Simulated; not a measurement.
# PmSe (rocksalt): the equilibrium volume

Computed with an electronic-structure code (DFT PBE, scalar-relativistic, plane waves, PAW, unless a step's input says otherwise).

### Step 1. Starting point

The structure is cubic, space group Fm-3m (No. 225). The conventional cell has a = 5.900 Å, b = 5.900 Å, c = 5.900 Å, α = 90.00°, β = 90.00°, γ = 90.00°. Pm (site symmetry m-3m) has 6 Se at 2.95 Å as nearest neighbours. Se (site symmetry m-3m) has 6 Pm at 2.95 Å as nearest neighbours.

As a file:

```
CELL_PARAMETERS angstrom
0.00000 2.95000 2.95000
2.95000 0.00000 2.95000
2.95000 2.95000 0.00000
ATOMIC_POSITIONS crystal
Pm 0.50000 0.50000 0.50000
Se 0.00000 0.00000 0.00000
```

Starting moments: Pm 4.00 μB.

### Step 2. The first run

File input.yaml:

```yaml
crystal:
  lattice:
    - [0.0, 2.95, 2.95]
    - [2.95, 0.0, 2.95]
    - [2.95, 2.95, 0.0]
  atoms:
    - { symbol: Pm, position: [0.5, 0.5, 0.5], spin: 4.0 }
    - { symbol: Se, position: [0.0, 0.0, 0.0] }
basis:
  ecutwfc: 600
  ecutrho_ratio: 5
kpoints:
  mp_grid: { grid: [10, 10, 10] }
hamiltonian:
  xc: pbe
scf:
  occupations: { method: gaussian, width: 0.05 }
output:
  forces: true
  stress: true
  eigenvalues: true
  populations: true
magnetization:
  spin_polarized: true
```

**Question.** How long does this run take on 2 threads of an Arm CPU, shared host, and how much memory does it need?

About 2 min, with a peak of 0.9 GiB.
